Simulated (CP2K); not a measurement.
**GFN2-xTB run of C3H8OSi (SMILES C[SiH]1CC1O)**

What is the energy difference between two shapes of C3H8OSi at GFN2-xTB? 

The results are computed with CP2K 2026.2.

**1. The structure to begin with**

The species is C3H8OSi (13 atoms), meant as a singlet with charge 0. As SMILES, `C[SiH]1CC1O`. The shape comes from a force field and isn't a relaxed structure. This is one conformer, not always the lowest.

Bond lengths: C1–Si2 1.790 Å, Si2–C3 1.749 Å, C3–C4 1.476 Å, C4–O5 1.482 Å, C1–H6 1.160 Å, C1–H7 1.094 Å, C1–H8 1.068 Å, Si2–H9 1.530 Å, C3–H10 1.136 Å, C3–H11 1.060 Å, C4–H12 1.094 Å, O5–H13 0.965 Å. Some angles: C1–Si2–C3 119.2°, Si2–C3–C4 93.4°, C3–C4–O5 112.1°, C1–Si2–H9 113.8°, C3–Si2–H9 117.0°, Si2–C1–H6 112.8°, Si2–C1–H7 113.9°, Si2–C1–H8 113.6°, Si2–C3–H10 114.2°, Si2–C3–H11 117.5°. A long bond or contact: Si2–C4 2.354 Å.

**2. Energy and forces at GFN2-xTB**

The input, molecule.pdb:

```
HETATM    1 C    MOL A   1      -1.812  -0.318   0.018  1.00  0.00           C
HETATM    2 Si   MOL A   1      -0.284  -0.857   0.779  1.00  0.00          SI
HETATM    3 C    MOL A   1       1.201  -0.778  -0.141  1.00  0.00           C
HETATM    4 C    MOL A   1       1.298   0.690  -0.023  1.00  0.00           C
HETATM    5 O    MOL A   1       0.547   1.386  -1.094  1.00  0.00           O
HETATM    6 H    MOL A   1      -1.994   0.822   0.132  1.00  0.00           H
HETATM    7 H    MOL A   1      -1.854  -0.488  -1.062  1.00  0.00           H
HETATM    8 H    MOL A   1      -2.684  -0.752   0.456  1.00  0.00           H
HETATM    9 H    MOL A   1      -0.193  -0.539   2.273  1.00  0.00           H
HETATM   10 H    MOL A   1       2.089  -1.272   0.366  1.00  0.00           H
HETATM   11 H    MOL A   1       1.190  -1.176  -1.123  1.00  0.00           H
HETATM   12 H    MOL A   1       1.420   1.186   0.945  1.00  0.00           H
HETATM   13 H    MOL A   1       1.096   2.061  -1.512  1.00  0.00           H
END
```

The input, mol.inp:

```
&GLOBAL
  PROJECT mol
  RUN_TYPE ENERGY_FORCE
  PRINT_LEVEL MEDIUM
&END

&FORCE_EVAL
  METHOD QS
  &DFT
    CHARGE 0
    MULTIPLICITY 1
    &QS
      METHOD XTB
      EPS_DEFAULT 1.0E-10
      &XTB
        GFN_TYPE TBLITE
        &TBLITE
          METHOD GFN2
        &END
        CHECK_ATOMIC_CHARGES F
      &END
    &END
    &POISSON
      PERIODIC NONE
      POISSON_SOLVER ANALYTIC
    &END
    ! SCF settings
    &SCF
      SCF_GUESS ATOMIC
      EPS_SCF 1.0E-07
      MAX_SCF 150
      ADDED_MOS 8
      &DIAGONALIZATION
        ALGORITHM STANDARD
      &END
      &MIXING
        METHOD DIRECT_P_MIXING
        ALPHA 0.4
      &END
    &END
    &PRINT
      &MOMENTS
        PERIODIC F
        REFERENCE COM
        MAX_MOMENT 1
      &END
      &MO ON
        ENERGIES T
        OCCUPATION_NUMBERS T
        NDIGITS 6
        &EACH
          QS_SCF 0
        &END
        ADD_LAST NUMERIC
      &END
      &HIRSHFELD OFF
      &END
    &END
  &END
  ! structure
  &SUBSYS
    ! box in angstrom
    &CELL
      ABC [angstrom] 16.8 15.3 15.8
      PERIODIC NONE
    &END
    &TOPOLOGY
      COORD_FILE_NAME molecule.pdb
      COORD_FILE_FORMAT PDB
      CONN_FILE_FORMAT OFF
      &CENTER_COORDINATES
      &END
    &END
  &END
  ! extra output
  &PRINT
    &FORCES ON
    &END
  &END
&END
```

Run with:

```
$ OMP_NUM_THREADS=1 cp2k.psmp -i mol.inp -o mol.out
```

Log:

```text
CP2K| version string:                                       CP2K version 2026.2
[...]
 GLOBAL| Method name                                                        CP2K
[...]
 GLOBAL| Run type                                                   ENERGY_FORCE
[...]
                             - Atoms:                                         13
[...]
                             - Spherical basis functions:                     33
[...]
 Number of electrons:                                                         30
[...]
  *** SCF run converged in    28 steps ***
[...]
  Fermi energy:                                                -0.26631268378303
[...]
 TB_DIPOLE| Moment [Debye]         -0.43091747      -1.89314980       0.83557233
 TB_DIPOLE| Derivative [a.u.]       0.00000000       0.00000000       0.00000000
[...]
 ENERGY| Total FORCE_EVAL ( QS ) energy [hartree]            -16.150592274001230
 FORCES| Atomic forces [hartree/bohr]
 FORCES|   Atom     x               y               z               |f|
 FORCES|      1 -4.67863014E-02  5.43298152E-02 -2.61482115E-02   7.63178602E-02
 FORCES|      2 -2.70998198E-02 -5.84481364E-03  7.97192474E-02   8.44021355E-02
 FORCES|      3  1.03031918E-01 -8.01333768E-03 -8.42947236E-03   1.03686285E-01
 FORCES|      4 -2.64114855E-02  7.53759522E-03 -2.70358386E-02   3.85398297E-02
 FORCES|      5  1.56854145E-02 -1.08179452E-02  3.02496835E-02   3.57505736E-02
 FORCES|      6  8.28781053E-03 -2.94388034E-02 -3.49916332E-03   3.07827077E-02
 FORCES|      7  1.33992310E-03 -1.08940422E-03  3.86150331E-03   4.23005948E-03
 FORCES|      8 -9.63894551E-03 -8.46737472E-03  4.35637896E-03   1.35493078E-02
 FORCES|      9 -1.76423151E-04 -4.55782849E-03 -1.78892139E-02   1.84615519E-02
 FORCES|     10 -1.62369286E-02  1.00717384E-02 -7.69076509E-03   2.05967384E-02
 FORCES|     11 -1.79416348E-03  1.53092638E-03 -1.90478090E-02   1.91932745E-02
 FORCES|     12 -1.31197329E-03 -1.36533627E-03 -1.43960381E-02   1.45200320E-02
 FORCES|     13  1.11097506E-03 -3.87523170E-03  5.94969873E-03   7.18683528E-03
[...]
```

It took 1.1 s on 1 thread of Intel Xeon Platinum 8488C (Sapphire Rapids), shared host; peak memory 0.19 GiB.

**3. The distorted shape, same level**

The input, molecule.pdb:

```
HETATM    1 C    MOL A   1      -1.804  -0.312   0.043  1.00  0.00           C
HETATM    2 Si   MOL A   1      -0.284  -0.843   0.794  1.00  0.00          SI
HETATM    3 C    MOL A   1       1.227  -0.795  -0.141  1.00  0.00           C
HETATM    4 C    MOL A   1       1.308   0.667   0.000  1.00  0.00           C
HETATM    5 O    MOL A   1       0.538   1.389  -1.100  1.00  0.00           O
HETATM    6 H    MOL A   1      -1.976   0.810   0.101  1.00  0.00           H
HETATM    7 H    MOL A   1      -1.854  -0.473  -1.066  1.00  0.00           H
HETATM    8 H    MOL A   1      -2.698  -0.762   0.419  1.00  0.00           H
HETATM    9 H    MOL A   1      -0.195  -0.531   2.255  1.00  0.00           H
HETATM   10 H    MOL A   1       2.132  -1.286   0.380  1.00  0.00           H
HETATM   11 H    MOL A   1       1.220  -1.151  -1.106  1.00  0.00           H
HETATM   12 H    MOL A   1       1.420   1.180   0.933  1.00  0.00           H
HETATM   13 H    MOL A   1       1.096   2.048  -1.498  1.00  0.00           H
END
```

The input, molecule.inp:

```
&GLOBAL
    PROJECT molecule
    RUN_TYPE ENERGY_FORCE
    PRINT_LEVEL MEDIUM
&END GLOBAL
&FORCE_EVAL
    METHOD QUICKSTEP
    &DFT
        CHARGE 0
        MULTIPLICITY 1
        &QS
            METHOD XTB
            EPS_DEFAULT 1.0E-10
            &XTB
                GFN_TYPE TBLITE
                &TBLITE
                    METHOD GFN2
                &END TBLITE
                CHECK_ATOMIC_CHARGES F
            &END XTB
        &END QS
        &POISSON
            PERIODIC NONE
            POISSON_SOLVER ANALYTIC
        &END POISSON
        ! self-consistent field
        &SCF
            SCF_GUESS ATOMIC
            EPS_SCF 1.0E-07
            MAX_SCF 150
            ADDED_MOS 8
            &DIAGONALIZATION
                ALGORITHM STANDARD
            &END DIAGONALIZATION
            &MIXING
                METHOD DIRECT_P_MIXING
                ALPHA 0.4
            &END MIXING
        &END SCF
        &PRINT
            &MOMENTS
                PERIODIC F
                REFERENCE COM
                MAX_MOMENT 1
            &END MOMENTS
            &MO ON
                ENERGIES T
                OCCUPATION_NUMBERS T
                NDIGITS 6
                &EACH
                    QS_SCF 0
                &END EACH
                ADD_LAST NUMERIC
            &END MO
            &HIRSHFELD OFF
            &END HIRSHFELD
        &END PRINT
    &END DFT
    ! structure
    &SUBSYS
        ! vacuum box
        &CELL
            ABC [angstrom] 16.8 15.3 15.8
            PERIODIC NONE
        &END CELL
        &TOPOLOGY
            COORD_FILE_NAME molecule.pdb
            COORD_FILE_FORMAT PDB
            CONN_FILE_FORMAT OFF
            &CENTER_COORDINATES
            &END CENTER_COORDINATES
        &END TOPOLOGY
    &END SUBSYS
    ! extra output
    &PRINT
        &FORCES ON
        &END FORCES
    &END PRINT
&END FORCE_EVAL
```

Run with:

```
$ OMP_NUM_THREADS=1 cp2k.psmp -i molecule.inp > molecule.out 2>&1
```

Log:

```text
CP2K| version string:                                       CP2K version 2026.2
[...]
 GLOBAL| Method name                                                        CP2K
[...]
 GLOBAL| Run type                                                   ENERGY_FORCE
[...]
                             - Atoms:                                         13
[...]
                             - Spherical basis functions:                     33
[...]
 Number of electrons:                                                         30
[...]
  *** SCF run converged in    28 steps ***
[...]
  Fermi energy:                                                -0.26632273572317
[...]
 TB_DIPOLE| Moment [Debye]         -0.47839278      -2.01379344       1.08302682
 TB_DIPOLE| Derivative [a.u.]       0.00000000       0.00000000       0.00000000
[...]
 ENERGY| Total FORCE_EVAL ( QS ) energy [hartree]            -16.149704563385654
 FORCES| Atomic forces [hartree/bohr]
 FORCES|   Atom     x               y               z               |f|
 FORCES|      1 -5.63921602E-02  4.68698805E-02 -5.31912307E-02   9.05879046E-02
 FORCES|      2  2.10846992E-04 -9.12032053E-03  6.32748709E-02   6.39291326E-02
 FORCES|      3  8.83972719E-02 -2.52074360E-03  2.78833554E-02   9.27249337E-02
 FORCES|      4 -3.58233991E-02  1.25824378E-02 -4.50339555E-02   5.89040814E-02
 FORCES|      5  1.60076389E-02 -2.67764230E-02  4.38289732E-02   5.37977716E-02
 FORCES|      6  5.41061684E-03 -2.07291299E-02  3.38972969E-03   2.16901330E-02
 FORCES|      7  5.71921642E-03 -1.80702719E-03  1.55429571E-02   1.66600810E-02
 FORCES|      8 -7.76708933E-03 -6.23861509E-03  8.23307338E-03   1.29240664E-02
 FORCES|      9  8.42728168E-04 -3.38162869E-03 -1.00219249E-02   1.06105882E-02
 FORCES|     10 -2.34168698E-02  1.19064043E-02 -1.14387911E-02   2.86523681E-02
 FORCES|     11 -2.48629079E-03 -8.66681016E-03 -4.01039447E-02   4.11050073E-02
 FORCES|     12  1.47553184E-03  3.45089733E-03 -2.84293296E-03   4.70830696E-03
 FORCES|     13  7.82195821E-03  4.43107816E-03  4.79820069E-04   9.00265024E-03
[...]
```

It took 1.1 s on 1 thread of Intel Xeon Platinum 8488C (Sapphire Rapids), shared host; peak memory 0.19 GiB.

**4. Summary of results**

At GFN2-xTB:

| quantity | value |
| --- | --- |
| first shape: total energy | -16.15059 Eh |
| first shape: dipole moment (from atomic charges alone) | 2.11 D |
| first shape: HOMO energy | -8.05 eV |
| first shape: LUMO energy | -6.45 eV |
| first shape: HOMO–LUMO gap | 1.60 eV |
| first shape: largest force on an atom | 5.332 eV/Å |
| distorted shape: total energy | -16.14970 Eh |
| distorted shape: dipole moment (from atomic charges alone) | 2.34 D |
| distorted shape: HOMO energy | -8.10 eV |
| distorted shape: LUMO energy | -6.40 eV |
| distorted shape: HOMO–LUMO gap | 1.70 eV |
| distorted shape: largest force on an atom | 4.768 eV/Å |
| energy change with the atoms displaced | 0.024 eV |

With the atoms displaced the energy rises by 0.02 eV (0.6 kcal/mol). The first shape isn't relaxed at this level, so the change isn't measured from a minimum. The largest force (first shape) is 5.33 eV/Å: the shape isn't a stationary point for this species at this level.
